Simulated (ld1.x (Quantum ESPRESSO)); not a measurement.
**Zinc: generating and testing a PAW potential**

Aim: build the potential from the settings below, then test how well it stands in for the atom: other configurations, scattering, ghost states and the plane-wave cutoff that it needs.

Method: ld1.x (Quantum ESPRESSO) 7.5, PBE, scalar-relativistic.

**1. The atom and the settings**

Typed settings, in words:

```json
{
 "element": "zinc (Zn, Z = 30)",
 "type": "PAW",
 "frozen core": "[Ar]",
 "valence charge": "12",
 "reference configuration": "3d10 4s2 4p0",
 "partial waves": "4s (bound): rcut 1.45, rcutus 1.90 bohr; 4s channel at 0.25 Ry: rcut 1.45, rcutus 1.90 bohr; 4p (bound, empty): rcut 2.60, rcutus 2.80 bohr; 4p channel at 3.6 Ry: rcut 2.60, rcutus 2.80 bohr; 3d (bound): rcut 0.85, rcutus 1.15 bohr; 3d channel at 1.3 Ry: rcut 0.85, rcutus 1.15 bohr",
 "local potential": "all-electron potential smoothed inside 0.90 bohr (lloc = -2)",
 "core correction": "Bessel-smoothed model core inside 1.10 bohr",
 "augmentation charge": "BESSEL, radius 0.95 bohr"
}
```

The outer shells as boxes (Hund's rule for the drawing; the calculation is spin-unpolarised):

```
[Ar] core
3d [↑↓][↑↓][↑↓][↑↓][↑↓]
4s [↑↓]
4p [  ][  ][  ]
```

The nodes and maxima of the atom's own shells, from an earlier all-electron run, set the scale for the radii.

All-electron outer shells of the reference configuration (PBE, scalar-relativistic, ld1.x):

| shell | level (eV) | outermost node (bohr) | outermost maximum (bohr) |
| --- | --- | --- | --- |
| 3s | -129.23 | 0.28 | 0.59 |
| 3p | -83.40 | 0.25 | 0.59 |
| 3d | -10.14 | – | 0.57 |
| 4s | -5.98 | 0.85 | 2.09 |
| 4p | -1.12 | 0.92 | 3.08 |

**2. Generating the potential**

Contents of Zn.in:

```
 &input
   title='Zn', zed=30., rel=1, dft='PBE', iswitch=3,
   config='[Ar] 3d10 4s2 4p0',
   nld=3, rlderiv=3.05, eminld=-3.0, emaxld=5.0, deld=0.02
 /
 &inputp
   pseudotype=3, lpaw=.true., tm=.true., lloc=-2, rcloc=0.90,
   nlcc=.true., new_core_ps=.true., rcore=1.10,
   which_augfun='BESSEL', rmatch_augfun=0.95,
   file_pseudopw='Zn.UPF', file_wfcaegen='ae.wfc', file_wfcncgen='nc.wfc', file_beta='beta', file_chi='chi', file_wfcusgen='us.wfc'
 /
6
4S  1  0   2.00   0.00  1.45  1.90  0.0
4S  1  0   0.00   0.25  1.45  1.90  0.0
4P  2  1   0.00   0.00  2.60  2.80  0.0
4P  2  1   0.00   3.60  2.60  2.80  0.0
3D  3  2  10.00   0.00  0.85  1.15  0.0
3D  3  2   0.00   1.30  0.85  1.15  0.0
 &test
   configts(1)='3d10 4s2 4p0'
 /
```

The run is started by

```
ld1.x < Zn.in > Zn.out
```

What the program wrote to Zn.out (without the banner and most projector matrices):

```text
     Program LD1 v.7.5
     --------------------------- All-electron run ----------------------------

     Zn
     scalar relativistic calculation

     atomic number is 30.00
     dft =PBE   lsd =0 sic =0 latt =0  beta=0.20 tr2=1.0E-14
     Exchange-correlation= PBE
                           (   1   4   3   4   0   0   0)
     mesh =1201 r(mesh) =  99.36527 a.u. xmin = -7.00 dx = 0.01250
     1 Ry =  13.60569312 eV, c = 137.03599908

     n l     nl                  e(Ry)          e(Ha)          e(eV)
     1 0     1S 1( 2.00)      -700.1289      -350.0645     -9525.7391
     2 0     2S 1( 2.00)       -85.1358       -42.5679     -1158.3320
     2 1     2P 1( 6.00)       -73.7947       -36.8974     -1004.0284
     3 0     3S 1( 2.00)        -9.4984        -4.7492      -129.2320
     3 1     3P 1( 6.00)        -6.1299        -3.0650       -83.4022
     3 2     3D 1(10.00)        -0.7453        -0.3726       -10.1401
     4 0     4S 1( 2.00)        -0.4394        -0.2197        -5.9784
     4 1     4P 1( 0.00)        -0.0820        -0.0410        -1.1157

     final scf error:  2.0E-15 reached in  27 iterations

     Etot =   -3592.040867 Ry,   -1796.020433 Ha,  -48872.205716 eV

     Ekin =    3649.231452 Ry,    1824.615726 Ha,   49650.323265 eV
     Encl =   -8655.752198 Ry,   -4327.876099 Ha, -117767.508157 eV
     Eh   =    1557.506062 Ry,     778.753031 Ha,   21190.949512 eV
     Exc  =    -143.026182 Ry,     -71.513091 Ha,   -1945.970336 eV

     normalization and overlap integrals

     s(1S/1S) =  1.000000  <r> =   0.0503  <r2> =    0.0034  r(max) =   0.0329
     s(2S/2S) =  1.000000  <r> =   0.2262  <r2> =    0.0604  r(max) =   0.1894
     s(2P/2P) =  1.000000  <r> =   0.1983  <r2> =    0.0482  r(max) =   0.1513
     s(3S/3S) =  1.000000  <r> =   0.6810  <r2> =    0.5360  r(max) =   0.5908
     s(3P/3P) =  1.000000  <r> =   0.7133  <r2> =    0.6015  r(max) =   0.5908
     s(3D/3D) =  1.000000  <r> =   0.9115  <r2> =    1.1324  r(max) =   0.5691
     s(4S/4S) =  1.000000  <r> =   2.6547  <r2> =    8.2934  r(max) =   2.0882
     s(4P/4P) =  1.000000  <r> =   4.3426  <r2> =   23.2889  r(max) =   3.0765

     ------------------------ End of All-electron run ------------------------

     --------------------- Generating PAW atomic setup --------------------

      Generating local potential from pseudized AE potential:
      Matching radius rcloc =   0.9000
      Enforcing V''(0)=0 (lloc=-2)

      Local pseudo, rcloc= 0.904 Estimated cut-off energy=    38.81 Ry

      Computing core charge for nlcc:

       r > 1.10 : true rho core
      Core charge pseudized with two Bessel functions
      Integrated core pseudo-charge :   8.21
      Wfc-us  4S rcutus= 1.913  Estimated cut-off energy=    11.83 Ry
      Wfc-us  4S rcutus= 1.913  Estimated cut-off energy=    12.82 Ry
      Wfc-us  4P rcutus= 2.784  Estimated cut-off energy=     9.55 Ry
      Wfc-us  4P rcutus= 2.784  Estimated cut-off energy=    21.26 Ry
      Wfc-us  3D rcutus= 1.160  Estimated cut-off energy=    85.93 Ry
      Wfc-us  3D rcutus= 1.160  Estimated cut-off energy=   116.10 Ry

     Required augmentation: BESSEL   radius:    0.950000
     Suggested rho cutoff for augmentation: 109.99 Ry

     Estimated PAW energy = -243.755181 Ryd

     The PAW screened D coefficients
     0.90339     0.96013     0.00000     0.00000     0.00000     0.00000
     0.96013     1.02125     0.00000     0.00000     0.00000     0.00000
     0.00000     0.00000     0.17061     0.34097     0.00000     0.00000
     0.00000     0.00000     0.34097     0.83948     0.00000     0.00000
     0.00000     0.00000     0.00000     0.00000    -2.46245    -1.40744
     0.00000     0.00000     0.00000     0.00000    -1.40744    -0.81431

     The PAW descreened D coefficients (US)
    -0.34683    -0.37995     0.00000     0.00000     0.00000     0.00000
    -0.37995    -0.41445     0.00000     0.00000     0.00000     0.00000
     0.00000     0.00000    -0.55552    -0.70410     0.00000     0.00000
     0.00000     0.00000    -0.70410    -1.23025     0.00000     0.00000
     0.00000     0.00000     0.00000     0.00000     3.87774     2.69181
     0.00000     0.00000     0.00000     0.00000     2.69181     1.85466

     ------------------- End of pseudopotential generation -------------------

     [... the all-electron block is printed once more ...]


     Computing logarithmic derivative in   3.05742
     Computing logarithmic derivative in   3.05742
     Computing the partial wave expansion
     R is outside the sphere for l=    0 j= 0.00
     R is outside the sphere for l=    0 j= 0.00
     R is outside the sphere for l=    1 j= 0.00
     R is outside the sphere for l=    1 j= 0.00
     R is outside the sphere for l=    2 j= 0.00
     R is outside the sphere for l=    2 j= 0.00

     ---------------------- Testing the pseudopotential ----------------------

     Zn
     scalar relativistic calculation

     atomic number is 30.00   valence charge is 12.00
     dft = SLA  PW   PBX  PBC   lsd =0 sic =0 latt =0  beta=0.20 tr2=1.0E-14
     mesh =1201 r(mesh) =  99.36527 xmin = -7.00 dx = 0.01250

     n l     nl             e AE (Ry)        e PS (Ry)    De AE-PS (Ry)
     3 2     3D   1(10.00)       -0.74529       -0.74530        0.00002
     1 0     4S   1( 2.00)       -0.43941       -0.43941        0.00000
     2 1     4P   1( 0.00)       -0.08200       -0.08200        0.00000

     eps = 5.9E-15  iter =  4

     Etot =   -3592.040867 Ry,   -1796.020433 Ha,  -48872.205716 eV
     Etotps =  -243.755230 Ry,    -121.877615 Ha,   -3316.458860 eV

     Ekin =     226.464296 Ry,     113.232148 Ha,    3081.203715 eV
     Encl =    -450.136364 Ry,    -225.068182 Ha,   -6124.417237 eV
     Ehrt =     122.942990 Ry,      61.471495 Ha,    1672.724593 eV
     Ecxc =    -143.026152 Ry,     -71.513076 Ha,   -1945.969930 eV
     (Ecc =     -16.640548 Ry,      -8.320274 Ha,    -226.406192 eV)

     ---------------------- End of pseudopotential test ----------------------
```

Wall time 1.9 s (1 thread, shared host). This counts the later configuration tests of the new file too.

All-electron and pseudo partial waves u(r) = r·R(r), from the program's wave files:

| r (bohr) | 4s AE | 4s PS |
| --- | --- | --- |
| 0.140 | 0.1649 | 0.0440 |
| 0.280 | -0.0216 | 0.0894 |
| 0.420 | -0.2406 | 0.1373 |
| 0.560 | -0.2669 | 0.1885 |
| 0.700 | -0.1623 | 0.2430 |
| 0.840 | -0.0071 | 0.3005 |
| 0.980 | 0.1515 | 0.3597 |
| 1.120 | 0.2923 | 0.4191 |
| 1.260 | 0.4080 | 0.4765 |
| 1.400 | 0.4979 | 0.5295 |
| 1.540 | 0.5643 | 0.5757 |
| 1.680 | 0.6106 | 0.6131 |
| 1.820 | 0.6399 | 0.6400 |
| 1.960 | 0.6553 | 0.6553 |
| 2.100 | 0.6595 | 0.6595 |
| 2.240 | 0.6548 | 0.6548 |
| 2.380 | 0.6432 | 0.6432 |
| 2.520 | 0.6261 | 0.6261 |
| 2.660 | 0.6050 | 0.6050 |
| 2.800 | 0.5810 | 0.5810 |
| 2.940 | 0.5550 | 0.5550 |
| 3.080 | 0.5277 | 0.5277 |
| 3.220 | 0.4998 | 0.4998 |
| 3.360 | 0.4718 | 0.4718 |
| 3.500 | 0.4441 | 0.4441 |
| 3.640 | 0.4169 | 0.4169 |

[end of part 1 of 2]
